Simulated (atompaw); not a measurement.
# A PAW (atompaw) potential for erbium, from input to tests

Do these settings give a usable potential? It is generated, then checked for scattering, ghosts and hardness.

Method: atompaw 4.2.0.5, PBEsol, scalar-relativistic.

## (1) Starting point

The settings as typed:

- element: erbium (Er, Z = 68)
- type: PAW
- frozen core: [Kr] 4d10
- valence charge: 22
- reference configuration: 4f11.5 5s2 5p6 5d0.5 6s2 6p0
- partial waves: 5s (bound): rc 1.70 bohr; 6s (bound): rc 3.00 bohr; 5p (bound): rc 2.45 bohr; 6p (bound, empty): rc 3.00 bohr; 5d (bound): rc 3.00 bohr; 5d channel at 0.25 Ry: rc 3.00 bohr; 4f (bound): rc 1.30 bohr; 4f channel at 0.2 Ry: rc 1.30 bohr
- local potential: bessel scheme, radius 2.95 bohr
- core correction: smooth core density matched at 2.55 bohr
- augmentation charge: sinc compensation charge, radius 2.45 bohr; PAW radius 3.00 bohr; waves and projectors: custom rrkj gramschmidtortho

The nodes and maxima of the atom's own shells, from an earlier all-electron run, set the scale for the radii.

All-electron outer shells of the reference configuration (PBEsol, scalar-relativistic, ld1.x):

```tsv
shell	level (eV)	outermost node (bohr)	outermost maximum (bohr)
4p	-317.87	0.27	0.49
4d	-168.77	0.25	0.51
5s	-54.03	0.60	1.11
5p	-28.16	0.65	1.28
4f	-6.28	–	0.51
6s	-4.19	1.50	3.26
5d	-1.55	0.73	1.97
6p	-1.25	1.84	4.51
```

## (2) Generation

Er.input reads:

```
Er 68
GGA-PBESOL scalarrelativistic loggrid 2001 logderivrange -6 5 276
6 6 5 4 0 0
6 1 0
5 2 0.5
4 3 11.5
0 0 0
c
c
c
c
v
v
c
c
c
v
v
c
c
v
v
3
3.00 2.45 2.95 2.55
n
n
y
0.25
n
y
0.2
n
custom rrkj gramschmidtortho sinc
bessel
1.70
3.00
2.45
3.00
3.00
3.00
1.30
1.30
PWSCFOUT
UPFDX 0.0125d0 UPFXMIN -7.d0 UPFZMESH 68.d0
END
```

Started as:

```console
$ atompaw < Er.input > Er.log
```

What the program wrote to the file Er (summary file):

```text
 Completed calculations for Er (AE)

 Exchange-correlation type: GGA, Perdew-Burke-Ernzerhof modified (PBEsol)

 Radial integration grid is logarithmic 
 r0 =   9.9947729E-05 h =   6.7964456E-03   n =      2001 rmax =   8.0000000E+01

 Scalar relativistic calculation

 AEatom converged in 195 iterations
   nz     =  68.00
   delta  =       1.958374480810E-16

 All Electron Orbital energies:         
  n  l      occupancy      energy
  1  0      2.0000000E+00 -4.2157067E+03
  2  0      2.0000000E+00 -7.0845734E+02
  3  0      2.0000000E+00 -1.5894394E+02
  4  0      2.0000000E+00 -3.1548115E+01
  5  0      2.0000000E+00 -3.9711475E+00
  6  0      2.0000000E+00 -3.0818285E-01
  2  1      6.0000000E+00 -6.2666652E+02
  3  1      6.0000000E+00 -1.3406945E+02
  4  1      6.0000000E+00 -2.3363260E+01
  5  1      6.0000000E+00 -2.0699980E+00
  6  1      0.0000000E+00 -9.1687743E-02
  3  2      1.0000000E+01 -1.0293195E+02
  4  2      1.0000000E+01 -1.2404398E+01
  5  2      5.0000000E-01 -1.1360696E-01
  4  3      1.1500000E+01 -4.6173601E-01

 Total energy
   Total                    :   -26164.23130870391469

 ---
 Completed calculations for Er (SC)

 Exchange-correlation type: GGA, Perdew-Burke-Ernzerhof modified (PBEsol)

 Radial integration grid is logarithmic 
 r0 =   9.9947729E-05 h =   6.7964456E-03   n =      2001 rmax =   8.0000000E+01

 Scalar relativistic calculation

 SCatom converged in   3 iterations
   nz     =  68.00
   delta  =       5.309030668045E-17

 Valence Electron Orbital energies:         
  n  l      occupancy      energy
   5  0      2.0000000E+00 -3.9711475E+00
   6  0      2.0000000E+00 -3.0818285E-01
   5  1      6.0000000E+00 -2.0699980E+00
   6  1      0.0000000E+00 -9.1687743E-02
   5  2      5.0000000E-01 -1.1360696E-01
   4  3      1.1500000E+01 -4.6173601E-01

 Total energy
   Total                    :   -26164.23130870108798
   Valence                  :     -877.40282479888197

 PAW parameters: 
       lmax =            3
         rc =    3.0020980371954722     
        irc =         1518
   rc_shape =    2.4650379815562169     
    rc_vloc =    2.9615655875814859     
    rc_core =    2.5502484815734632     
   Vloc: truncated form - Vps(r)=A.sin(qr)/r for r<rc
   Projector type: RRKJ pseudization + Gram-Schmidt ortho.
   Sinc^2 compensation charge shape zeroed at   2.4650E+00

 Number of basis functions     8
 No.   n  nodes  l      Energy         Cp coeff         Occ
  1    5    4    0   -0.3971148E+01  0.1000000E+01  0.2000000E+01
  2    6    5    0   -0.3081829E+00  0.6717838E+00  0.2000000E+01
  3    5    3    1   -0.2069998E+01  0.1000000E+01  0.6000000E+01
  4    6    4    1   -0.9168774E-01  0.7993784E+00  0.0000000E+00
  5    5    2    2   -0.1136070E+00  0.1000000E+01  0.5000000E+00
  6  999    3    2    0.2500000E+00  0.4415542E-02  0.0000000E+00
  7    4    0    3   -0.4617360E+00  0.1000000E+01  0.1150000E+02
  8  999    1    3    0.2000000E+00  0.1581966E+00  0.0000000E+00

 Eigenvalues of overlap operator (in the basis of projectors):
    1        1.52092883E-01
    2        2.37842644E-01
    3        9.33470401E-01
    4        2.13354504E+00
    5        7.27665120E+00
    6        1.04958707E+01
    7        2.58192849E+01
    8        1.67205801E+02

 Orbital leakage outside PAW augmentation regions
   orb  is_core?  %out_of_sphere
   1 0    T           0.00
   2 0    T          -0.00
   3 0    T          -0.00
   4 0    T           0.00
   5 0    F           0.15
   6 0    F          72.05
   2 1    T           0.00
   3 1    T           0.00
   4 1    T           0.00
   5 1    F           1.29
   6 1    F          92.63
   3 2    T          -0.00
   4 2    T           0.00
   5 2    F          43.97
   4 3    F           0.43

 Summary of PAW energies
   Total valence energy     :   -877.40282408216558
   Smooth energy            :    104.73756991635584
   One center               :   -982.14039399852140
   Smooth kinetic           :     89.42853401023943
   Vloc energy              :     30.05635444725988
   Smooth exch-corr         :    -17.52853004870310
   One-center xc            :   -528.95419399816217
```

Run time: 1.8 min. Hardware: 1 thread, shared host.

Partial waves on a coarse radial grid (AE all-electron, PS pseudo):

```
r (bohr)   4f AE   4f PS    5d AE   5d PS
   0.115  0.1495  0.0011   0.1434  0.0004
   0.231  0.6169  0.0163   0.0129  0.0028
   0.346  0.9791  0.0714  -0.1753  0.0093
   0.462  1.1237  0.1855  -0.2228  0.0216
   0.577  1.1154  0.3477  -0.1567  0.0405
   0.692  1.0347  0.5207  -0.0405  0.0667
   0.808  0.9274  0.6551   0.0864  0.1005
   0.923  0.8185  0.7127   0.2021  0.1405
   1.038  0.7168  0.6927   0.3004  0.1859
   1.154  0.6248  0.6236   0.3805  0.2355
   1.269  0.5448  0.5448   0.4423  0.2865
   1.385  0.4747  0.4747   0.4891  0.3376
   1.500  0.4146  0.4146   0.5226  0.3858
   1.615  0.3628  0.3628   0.5457  0.4297
   1.731  0.3176  0.3176   0.5604  0.4680
   1.846  0.2791  0.2791   0.5682  0.4990
   1.962  0.2455  0.2455   0.5707  0.5226
   2.077  0.2166  0.2166   0.5693  0.5384
   2.192  0.1916  0.1916   0.5647  0.5469
   2.308  0.1697  0.1697   0.5578  0.5490
   2.423  0.1508  0.1508   0.5493  0.5459
   2.538  0.1344  0.1344   0.5396  0.5388
   2.654  0.1198  0.1198   0.5290  0.5291
   2.769  0.1073  0.1073   0.5179  0.5181
   2.885  0.0961  0.0961   0.5063  0.5063
   3.000  0.0863  0.0863   0.4946  0.4946
```

## (3) Does it scatter like the atom?

Taken from the files of the generation run. The phase is arctan(r·u′/u) with u = r·R, unwrapped, with energies in Ry. A pole is an energy at which the radial function vanishes at the test radius. The pseudo phase is shifted by a multiple of π to meet the all-electron one at the reference energy. Levels narrower than the energy grid can be missing from the poles. The last column is the largest difference on the grid between −1 and +1 Ry.

| channel | radius (bohr) | reference (Ry) | poles AE | poles PS | window around the reference with phases within 0.05 rad (Ry) | largest difference near zero (rad) |
| --- | --- | --- | --- | --- | --- | --- |
| s | 3.00 | -0.31 | -3.94, 1.87 | -3.94, 1.66 | below 2.4 | 0.017 |
| p | 3.00 | -0.09 | -1.98, 3.17 | -1.98, 3.31 | the whole range | 0.011 |
| d | 3.00 | -0.11 | 0.54 | 0.54 | the whole range | 0.000 |
| f | 3.00 | -0.46 | -0.46, 3.27 | -0.46, 3.53 | below 3.9 | 0.003 |

Phases (rad) along the scan:

```
E (Ry)    s AE    s PS    p AE    p PS
 -6.00   1.423   1.421   1.427   1.427
 -5.52   1.414   1.413   1.420   1.420
 -5.04   1.404   1.402   1.411   1.411
 -4.56   1.388   1.387   1.401   1.401
 -4.08   1.309   1.306   1.388   1.389
 -3.60  -1.748  -1.750   1.371   1.372
 -3.12  -1.777  -1.779   1.346   1.346
 -2.64  -1.805  -1.807   1.292   1.293
 -2.16  -1.841  -1.844   0.218   0.220
 -1.68  -1.897  -1.900  -1.740  -1.740
 -1.20  -1.995  -1.998  -1.823  -1.823
 -0.72  -2.220  -2.222  -1.902  -1.902
 -0.24  -2.975  -2.975  -2.032  -2.032
  0.24  -4.109  -4.120  -2.337  -2.337
  0.72  -4.473  -4.489  -3.275  -3.266
  1.20  -4.612  -4.632  -4.174  -4.164
  1.68  -4.689  -4.716  -4.464  -4.456
  2.16  -4.744  -4.782  -4.588  -4.580
  2.64  -4.790  -4.851  -4.659  -4.649
  3.12  -4.839  -4.949  -4.708  -4.697
  3.60  -4.901  -5.155  -4.749  -4.734
  4.08  -4.999  -5.943  -4.788  -4.767
  4.56  -5.209  -7.236  -4.830  -4.801
```

## (4) Cutoff and ghost test in a Bessel basis

A separate test, outside the generator: the pseudo-atom's Hamiltonian at the reference potential is diagonalised in spherical Bessel functions j_l(qr) that vanish at 20 bohr, with q² up to the cutoff.

All-electron valence levels (Ry): 5s -3.9711, 6s -0.3082, 5p -2.0700, 6p -0.0917, 5d -0.1136, 4f -0.4617. The lowest levels of each channel (Ry) by cutoff; the last column sums, over occupied levels, occupation times the distance from the level at 400 Ry. A positive value at high cutoff is not a bound level.

```
cutoff (Ry)     s #1     s #2     p #1     p #2     d #1     f #1  Σ f·Δε (mRy)
          8  -3.7827  -0.3081  -1.9947  -0.0916  -0.1082   0.0967        7252.6
         21  -3.9708  -0.3082  -2.0698  -0.0916  -0.1136   0.0966        6422.7
         45  -3.9711  -0.3082  -2.0700  -0.0916  -0.1136  -0.1210        3918.1
         70  -3.9711  -0.3082  -2.0700  -0.0916  -0.1136  -0.4503         131.1
        110  -3.9711  -0.3082  -2.0700  -0.0916  -0.1136  -0.4609           9.4
        120  -3.9711  -0.3082  -2.0700  -0.0916  -0.1136  -0.4613           4.4
        180  -3.9711  -0.3082  -2.0700  -0.0916  -0.1136  -0.4616           0.8
        230  -3.9711  -0.3082  -2.0700  -0.0916  -0.1136  -0.4617           0.3
        400  -3.9711  -0.3082  -2.0700  -0.0916  -0.1136  -0.4617           0.0
```

The sum stays within 10 mRy from 110 Ry and within 1 mRy from 180 Ry. The sum leaves out empty levels, which can need more. Ghost test: no level below the all-electron spectrum of its channel (s, p, d, f tested).

## (5) Outcome

| quantity | value |
| --- | --- |
| cutoffs for 10 and 1 mRy, occupied levels | 110 Ry and 180 Ry |
| bound ghosts | none found |
| largest phase difference near zero energy, channels read | 0.017 rad |
| lowest eigenvalue of the overlap (Bessel basis) | 0.396 (s) |
| share of valence orbitals outside the PAW sphere | 5s 0 %, 6s 72 %, 5p 1 %, 6p 93 %, 5d 44 %, 4f 0 % |
| UPF file | written |

What this shows: It counts as hard, with 110 Ry needed at the looser tolerance. The slowest occupied level is 4f: taken alone it needs 110 Ry to come within 1 mRy, against 18 Ry for 5s. It is free of bound ghosts as far as tested. Near zero energy the phases of the channels with partial waves agree within 0.017 rad. These are tests on the free atom; a crystal test is still owed.
